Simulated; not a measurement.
# Te8Mo3W: one candidate of a structure search, part 3 of 3

The task: take a trial cell of Te8Mo3W to zero force and stress, then test the end with a random kick.

DFT PBE, scalar-relativistic, plane waves, PAW. Earlier steps stand in the parts before.

## 5. Random kick, then relaxation

Atoms are moved at random (σ = 0.1 Å a coordinate) and the cell is strained at random (σ = 1.5 % a component).

The input, input.yaml:

```yaml
crystal:
  lattice:
    - [3.5586875507, 0.0578198458, 0.0407584596]
    - [-1.72927032, 2.9967510046, 0.0285640275]
    - [0.4018468158, 0.5571921727, 35.6851685766]
  atoms:
    - { symbol: Te, position: [0.3169257221, 0.6641261797, 0.9479207365] }
    - { symbol: Te, position: [0.3767397287, 0.732622588, 0.2013155085] }
    - { symbol: Te, position: [0.3369339459, 0.6610755795, 0.4459924815] }
    - { symbol: Te, position: [0.2985731124, 0.644064507, 0.6973210817] }
    - { symbol: Te, position: [0.315829347, 0.6112307377, 0.8036401777] }
    - { symbol: Te, position: [0.3384225198, 0.6933820307, 0.0533044175] }
    - { symbol: Te, position: [0.307745594, 0.67796409, 0.3022422034] }
    - { symbol: Te, position: [0.405611044, 0.6825529174, 0.5499459418] }
    - { symbol: Mo, position: [0.9488750004, -0.0335438617, 0.7505126944] }
    - { symbol: Mo, position: [0.9994386026, 0.0097630711, 0.2514102323] }
    - { symbol: Mo, position: [1.0249747644, -0.0166978653, 0.4982665367] }
    - { symbol: W, position: [0.9965972852, 0.0067933594, -0.0018720121] }
basis:
  ecutwfc: 420
kpoints:
  mp_grid: { grid: [6, 6, 1] }
hamiltonian:
  xc: pbe
scf:
  occupations: { method: gaussian, width: 0.1 }
  lower_state_search: "off"
output:
  forces: true
  stress: true
  eigenvalues: true
relax:
  adjacent_minimum: "off"
  f_tol: 0.025
  max_steps: 60
  cell: { stress_tol: 0.25 }
```

Command:

```
$ dft run input.yaml --threads 4 --pin off --max-ram 8192MiB --backend cpu --events-out ev --progress --plain --runs-dir out
```

The log of the run:

```text
Warning: RAYON_NUM_THREADS=4 ignored (pool sized by the plan → 4); use --threads N
Engine: dft, aarch64-unknown-linux-gnu
Pseudopotentials: kind: paw
Pseudopotential: Te, paw, valence charge 16, recommended cutoff 420 eV (normal), Te.paw
Pseudopotential: Mo, paw, valence charge 14, recommended cutoff 420 eV (normal), Mo.paw
Pseudopotential: W, paw, valence charge 14, recommended cutoff 420 eV (normal), W.paw
Functional definition: PBE
  parameter kappa = 0.804
  parameter beta = 0.06672455060314922
  exchange = pbe_x(kappa = kappa, mu = beta*pi^2/3)
  correlation = pbe_c(beta = beta)
Crystal: 12 atoms, lattice volume = 383.988 Å³
Basis set: ecut = 420 eV, 7435 PW (Γ), exchange–correlation on 48×48×480 points (8 copies of the dense FFT grid, shifted against one another)
Bands: 111, of which v1, the nominal top of the filled ones, is band 92 counted from 1 (91 counted from 0)
Symmetry: 1 space group operations
Space group: P1 (ITA 1), of the structure as read, at distance tolerance 7.3e-5 Å
k-points: 20 of 36 (time reversal used)
Non-local potential: Te, projectors of the file, l = 0: 2, l = 1: 2, l = 2: 2, l = 3: 2
Non-local potential: Mo, projectors of the file, l = 0: 3, l = 1: 2, l = 2: 2, l = 3: 1
Non-local potential: W, projectors of the file, l = 0: 3, l = 1: 2, l = 2: 2, l = 3: 1
PAW form: soft (Blöchl's): semilocal exchange-correlation on the pseudo side does not see the compensation charge
PAW one-centre angular grid: Te, 590 points (default); XC on 64 Gauss nodes
PAW one-centre angular grid: Mo, 590 points (default); XC on 64 Gauss nodes
PAW one-centre angular grid: W, 590 points (default); XC on 64 Gauss nodes
Initial density: superposition of atomic densities (neutral atoms: chi_scale 0, normalization atom), corrected by the library's trained network
Initial wavefunctions: pseudopotential atomic-orbital guess
Functional: x = pbe(κ = 0.804, μ = 0.2195149727645171), c = pbe(β = 0.06672455060314922)
SCF iter   1: F=—  HF=-81094.366635 eV  |F-HF|=—  |Δ(HF+E_count)|=         —  Δρ=4.44e-3  dr2=3.94e-2  ethr=1.77e-3  ⟨swp⟩=7.5  Hψ=8976  notcnv=0
preconditioner: auto → Resta (q_TF=auto, 2.413 Å⁻¹)  ε∞=6.1  [insulator: Δε(μ)=0.766 eV  Ē_g=7.087 eV  σ=0.100 eV  W_gap=1.00  n_scr=112 (ndim 8)  ℏωp=16.1 eV  f_vac=0.224  D(μ)=0.00/eV (n_scr^D=0)  ε∞_Penn≈6.1]
SCF iter   2: F=—  HF=-81094.381193 eV  |F-HF|=—  |Δ(HF+E_count)|=   1.46e-2  Δρ=2.46e-3  dr2=1.43e-2  ethr=2.14e-5  ⟨swp⟩=2.0  Hψ=3200  notcnv=0
SCF iter   3: F=—  HF=-81094.389364 eV  |F-HF|=—  |Δ(HF+E_count)|=   8.17e-3  Δρ=1.09e-3  dr2=7.75e-3  ethr=7.76e-6  ⟨swp⟩=2.0  Hψ=2523  notcnv=0
SCF iter   4: F=—  HF=-81094.390458 eV  |F-HF|=—  |Δ(HF+E_count)|=   1.09e-3  Δρ=3.62e-4  dr2=2.03e-3  ethr=4.21e-6  ⟨swp⟩=2.0  Hψ=2588  notcnv=0
SCF iter   5: F=—  HF=-81094.390373 eV  |F-HF|=—  |Δ(HF+E_count)|=   8.56e-5  Δρ=1.41e-4  dr2=3.98e-4  ethr=1.10e-6  ⟨swp⟩=2.0  Hψ=2470  notcnv=0
SCF iter   6: F=—  HF=-81094.390381 eV  |F-HF|=—  |Δ(HF+E_count)|=   8.29e-6  Δρ=7.57e-5  dr2=1.02e-4  ethr=2.16e-7  ⟨swp⟩=2.0  Hψ=2503  notcnv=0
SCF iter   7: F=—  HF=-81094.390386 eV  |F-HF|=—  |Δ(HF+E_count)|=   5.19e-6  Δρ=7.76e-5  dr2=1.23e-4  ethr=5.57e-8  ⟨swp⟩=2.0  Hψ=2648  notcnv=0
SCF iter   8: F=—  HF=-81094.390376 eV  |F-HF|=—  |Δ(HF+E_count)|=   1.04e-5  Δρ=2.36e-5  dr2=7.23e-6  ethr=5.57e-8  ⟨swp⟩=2.0  Hψ=2491  notcnv=0
SCF iter   9: F=—  HF=-81094.390511 eV  |F-HF|=—  |Δ(HF+E_count)|=   1.36e-4  Δρ=2.22e-5  dr2=7.64e-6  ethr=3.93e-9  ⟨swp⟩=2.0  Hψ=2751  notcnv=0  defer=33
SCF iter  10: F=—  HF=-81094.390511 eV  |F-HF|=—  |Δ(HF+E_count)|=   2.05e-7  Δρ=1.00e-5  dr2=1.77e-6  ethr=3.93e-9  ⟨swp⟩=2.0  Hψ=2510  notcnv=0  defer=36
SCF iter  11: F=—  HF=-81094.390511 eV  |F-HF|=—  |Δ(HF+E_count)|=   5.15e-8  Δρ=5.13e-6  dr2=5.42e-7  ethr=9.60e-10  ⟨swp⟩=2.0  Hψ=2519  notcnv=0  defer=36
SCF iter  12: F=—  HF=-81094.390511 eV  |F-HF|=—  |Δ(HF+E_count)|=   6.51e-8  Δρ=4.31e-6  dr2=3.05e-7  ethr=2.95e-10  ⟨swp⟩=2.0  Hψ=2583  notcnv=0  defer=39
SCF iter  13: F=-81094.390511 eV  HF=-81094.390511 eV  |F-HF|=3.02e-8  |Δ(HF+E_count)|=   1.24e-9  Δρ=1.74e-6  dr2=6.55e-8  ethr=5.43e-11  ⟨swp⟩=9.5  Hψ=9070  notcnv=0
SCF 1 converged in 13 iterations: F = -81094.390511 eV  dr2 = 6.55e-8
relax step   1: F+E_penalty+E_count = -81094.39051102 eV  Δ(F+E_penalty+E_count) = +0.000e0 eV  max|allowed force component| = 1.857e0 eV/Å  Δτ_max = 0.0000 Å  P = -0.412 GPa  Ω = 383.988 Å³  (13 SCF iters, dr2 threshold 1.00e-7 eV, accepted)
[... 21 lines left out ...]
relax step   2: F+E_penalty+E_count = -81094.71525056 eV  Δ(F+E_penalty+E_count) = -3.247e-1 eV  max|allowed force component| = 2.442e0 eV/Å  Δτ_max = 0.1948 Å  P = +2.034 GPa  Ω = 384.475 Å³  energy of the carried Pulay correction = -7.509e-5 eV  (13 SCF iters, dr2 threshold 1.20e-6 eV, accepted)
[... 16 lines left out ...]
relax step   3: F+E_penalty+E_count = -81095.10377244 eV  Δ(F+E_penalty+E_count) = -3.885e-1 eV  max|allowed force component| = 3.117e-1 eV/Å  Δτ_max = 0.0977 Å  P = -0.687 GPa  Ω = 388.253 Å³  energy of the carried Pulay correction = -6.543e-4 eV  (11 SCF iters, dr2 threshold 1.20e-6 eV, accepted)
[... 13 lines left out ...]
relax step   4: F+E_penalty+E_count = -81095.13220746 eV  Δ(F+E_penalty+E_count) = -2.844e-2 eV  max|allowed force component| = 4.187e-2 eV/Å  Δτ_max = 0.0282 Å  P = +0.075 GPa  Ω = 385.514 Å³  energy of the carried Pulay correction = -2.349e-4 eV  (8 SCF iters, dr2 threshold 1.20e-6 eV, accepted)
[... 13 lines left out ...]
relax step   5: F+E_penalty+E_count = -81095.13250989 eV  Δ(F+E_penalty+E_count) = -3.024e-4 eV  max|allowed force component| = 1.775e-3 eV/Å  Δτ_max = 0.0077 Å  P = -0.001 GPa  Ω = 385.471 Å³  energy of the carried Pulay correction = -2.284e-4 eV  (8 SCF iters, dr2 threshold 1.10e-7 eV, accepted)
[... 10 lines left out ...]
relax step   6: F+E_penalty+E_count = -81095.13271482 eV  Δ(F+E_penalty+E_count) = -2.049e-4 eV  max|allowed force component| = 1.734e-3 eV/Å  Δτ_max = 0.0000 Å  P = -0.002 GPa  Ω = 385.471 Å³  stress off target by 3.51e-3 GPa  SCF on the basis re-selected at this cell (its energy is not comparable with the rows above)  (6 SCF iters)
basis re-selected at this cell: Δ(F+E_penalty+E_count) = -2.049e-4 eV, ΔP = -0.001 GPa vs the last step (what re-selecting the basis moved, of the pressure what is left beyond the Pulay correction that the steps carried, after the strain that the cell walked since its last selection, with what the two solves' SCF thresholds leave and, on support functions, any second-order correction that the steps lacked; it is no measure of the basis error at this ecutwfc). This SCF's stress stands 3.51e-3 GPa from its target on what of the cell is left free (relax.cell.stress_tol is 2.50e-1 GPa) and its largest allowed force component is 1.73e-3 eV/Å (relax.f_tol is 2.50e-2 eV/Å): within both
SCF converged after 6 iterations
Free energy (F): -81095.132715 eV
Harris-Foulkes:  -81095.132715 eV  (|F-HF|=3.93e-10)
Internal energy: -81095.132715 eV  (E = F + TS)
E sigma→0 (E₀):  -81095.132715 eV
Fermi energy:    9.193287 eV
--- Per-component energies (eV) ---
  E_band       = -3014.665231
  E_kinetic    = 3219.896417
  E_local      = -25810.255741  (includes V_loc(G=0)·N_el)
  E_nonlocal   = -2047.636409
  E_hartree    = 13491.945457
  E_xc         = -1811.029655
  E_vxc        = -1758.156709  (∫ρ·V_xc dr)
  E_paw        = -55469.188422  (= ΣΔE_a)
  E_vpaw       = -3602.408111  (= ΣTr[D̂ρ^β])
  E_aug_tail   = -0.001383  (compensation charges beyond the density's cutoff)
  E_ewald      = -12668.862979
  E_smearing   = -0.000000  (= −TS)
  E_closure    = 0.000000  (closes the sum)
  Σ components = -81095.132715   (vs F -81095.132715, Δ=0.00e0)
--- Forces (eV/Å), atoms counted from 1 ---
  atom   1  Te     0.00009544     0.00028340    -0.00123972
  atom   2  Te     0.00003875     0.00042031    -0.00043314
  atom   3  Te     0.00011913     0.00027470     0.00037070
  atom   4  Te     0.00001307     0.00017937    -0.00052249
  atom   5  Te    -0.00012316    -0.00058252     0.00018898
  atom   6  Te    -0.00008069    -0.00004666     0.00173389
  atom   7  Te    -0.00033431    -0.00035499    -0.00070717
  atom   8  Te    -0.00003691    -0.00029642     0.00077611
  atom   9  Mo    -0.00012113     0.00002091    -0.00028997
  atom  10  Mo    -0.00003133     0.00006312    -0.00057671
  atom  11  Mo     0.00043615     0.00008576     0.00071353
  atom  12  W      0.00002330    -0.00004777    -0.00001440
  max |Σ_I F_I| component: 1.71e-6 eV/Å
--- Stress (GPa, compression-positive) ---
       -0.002957      -0.000259       0.000663
       -0.000259      -0.001486       0.001678
        0.000663       0.001678      -0.000635
  P = ⅓ Tr σ = -0.0017 GPa (-0.017 kbar)
--- Band table (eV; the first three rows and the last of 20) ---
  k-point 0: bands = ["-65.1332", "-52.1270", "-52.1269", "-52.1267", "-29.3850", "-29.3640", "-29.3639", "-27.9451", "-27.9451", "-27.9451", "-27.9451", "-27.9449", "-27.9449", "-27.9349", "-27.9349", "-27.9349", "-27.9349", "-27.9347", "-27.9347", "-27.8761", "-27.8761", "-27.8761", "-27.8760", "-27.8758", "-27.8758", "-27.8656", "-27.8656", "-27.8655", "-27.8655", "-27.8653", "-27.8653", "-27.8628", "-27.8628", "-27.8522", "-27.8522", "-27.8518", "-27.8517", "-27.8515", "-27.8432", "-27.8431", "-27.8429", "-27.8013", "-27.8013", "-27.7903", "-27.7897", "-27.7897", "-27.7817", "-26.2713", "-26.2712", "-26.2710", "-26.1425", "-26.1425", "-26.1425", "-26.1424", "-26.1422", "-26.1422", "-4.2333", "-3.9704", "-3.9664", "-3.9626", "-3.0796", "-3.0441", "-3.0376", "-3.0305", "3.1827", "3.6056", "3.6486", "3.6981", "6.6031", "6.7976", "6.8453", "6.9286", "6.9287", "6.9290", "6.9291", "6.9292", "6.9293", "6.9464", "6.9466", "7.0838", "7.6929", "7.6930", "7.6934", "7.6935", "7.6937", "7.6939", "7.8488", "7.8489", "8.0123", "8.1399", "8.1861", "8.2992", "11.5973", "11.5974", "11.6016", "11.6017", "11.6057", "11.6059", "11.7930", "11.7932", "11.8670", "11.8671", "11.8722", "11.8724", "11.8766", "11.8770", "12.0578", "12.0580", "12.8460", "13.2301", "13.3390"]
[... 3 lines left out ...]
--- Relaxed structure (5 steps of the walk, 5 accepted, 1 SCFs on fresh bases) ---
  F+E_penalty+E_count = -81095.13271482 eV   max|allowed force component| = 1.734e-3 eV/Å   (the final SCF, on the basis selected at the relaxed cell)
  cell:  # Å, volume = 385.4715 Å³
    - [3.5557396858228465, 0.00011774024895003612, 0.008094790881840778]
    - [-1.7780157261434122, 3.079087181213653, 0.027455337197233837]
    - [0.07344682372365663, 0.3677777028970019, 35.211171337386006]
  atoms:
    - { symbol: Te, position: [0.33707369584914326, 0.6897229290431784, 0.9483832712814708] }
    - { symbol: Te, position: [0.3468434558026861, 0.7082968262109332, 0.19976339033414767] }
    - { symbol: Te, position: [0.37647275817110354, 0.6766946933471502, 0.44725189614348626] }
    - { symbol: Te, position: [0.3061148018202107, 0.6405374839347427, 0.6989642573216335] }
    - { symbol: Te, position: [0.2895550088359579, 0.616278461991947, 0.8016830090685245] }
    - { symbol: Te, position: [0.3204310678723061, 0.6653386878562229, 0.051501314733328536] }
    - { symbol: Te, position: [0.3302830932711553, 0.684040716666087, 0.30248263696467254] }
    - { symbol: Te, position: [0.3599054855445987, 0.652434194283935, 0.5499700840103448] }
    - { symbol: Mo, position: [0.9644958989426324, -0.03826721360367753, 0.7503237755960777] }
    - { symbol: Mo, position: [1.0052250116281056, 0.029499582621738175, 0.25112264450953736] }
    - { symbol: Mo, position: [1.0348488630123194, -0.00210670686249384, 0.49861110299483463] }
    - { symbol: W, position: [0.9954175257497814, 0.010863678010237488, -5.7383058057898105e-5] }
```

It took 3.2 min on 4 threads of Arm Neoverse V2, shared host; peak memory 1.5 GiB.

The steps of the relaxation:

| step | energy from step 1 (eV/cell) | largest force component (eV/Å) | pressure (GPa) | volume (Å³) |
| --- | --- | --- | --- | --- |
| 1 | 0.0000 | 1.8569 | -0.41 | 383.99 |
| 2 | -0.3247 | 2.4423 | 2.03 | 384.48 |
| 3 | -0.7133 | 0.3117 | -0.69 | 388.25 |
| 4 | -0.7417 | 0.0419 | 0.07 | 385.51 |
| 5 | -0.7420 | 0.0018 | 0.00 | 385.47 |
| 6 | -0.7422 | 0.0017 | 0.00 | 385.47 |

Step 1 is the start. Step 6 repeats the geometry before it on a plane-wave basis chosen anew for that cell, so its energy need not be comparable with the rows above.

|  | before | after | change |
| --- | --- | --- | --- |
| a (Å) | 3.559 | 3.556 | -0.1 % |
| b (Å) | 3.460 | 3.556 | +2.8 % |
| c (Å) | 35.692 | 35.213 | -1.3 % |
| α (°) | 89.07 | 89.10 | 0.0 % |
| β (°) | 88.68 | 89.75 | +1.2 % |
| γ (°) | 119.05 | 120.00 | +0.8 % |
| volume (Å³/atom) | 32.00 | 32.12 | +0.4 % |
| shortest distance (Å) | 2.621 | 2.736 | +4.4 % |
| space group (0.01 Å) | P1 | P1 | same |

Against the unmoved cell on the same mesh the energy changed by 0.0 meV/atom and the volume by +0.4 %. At a tolerance of 0.1 Å, which suits this loose relaxation, its space group is P1.

## 6. Outcome

The summary covers parts 1 to 3.

```
                              quantity                                                                        value
symmetry at the end (tolerance 0.02 Å)                                                  space group P-6m2 (No. 187)
                     conventional cell  a = 3.556 Å, b = 3.556 Å, c = 35.061 Å, α = 90.00°, β = 90.00°, γ = 120.00°
                                volume                                                                32.00 Å³/atom
              energy over the elements                                                                -0.21 eV/atom
                       gap on the mesh                                                                      0.88 eV
```

In words: The space group P-6m2 (No. 187) is kept, at nearly the size of the first guess. It lies below the elements, which doesn't yet make it stable: competing phases were not computed in this session. The kick test gives no clear verdict at this accuracy. These runs have no spin-orbit coupling; with Te, W it would split and shift bands. Where a structure here is layered, its layers are held mostly by dispersion, which this level lacks, so their spacing and the stiffness across them are unreliable there.
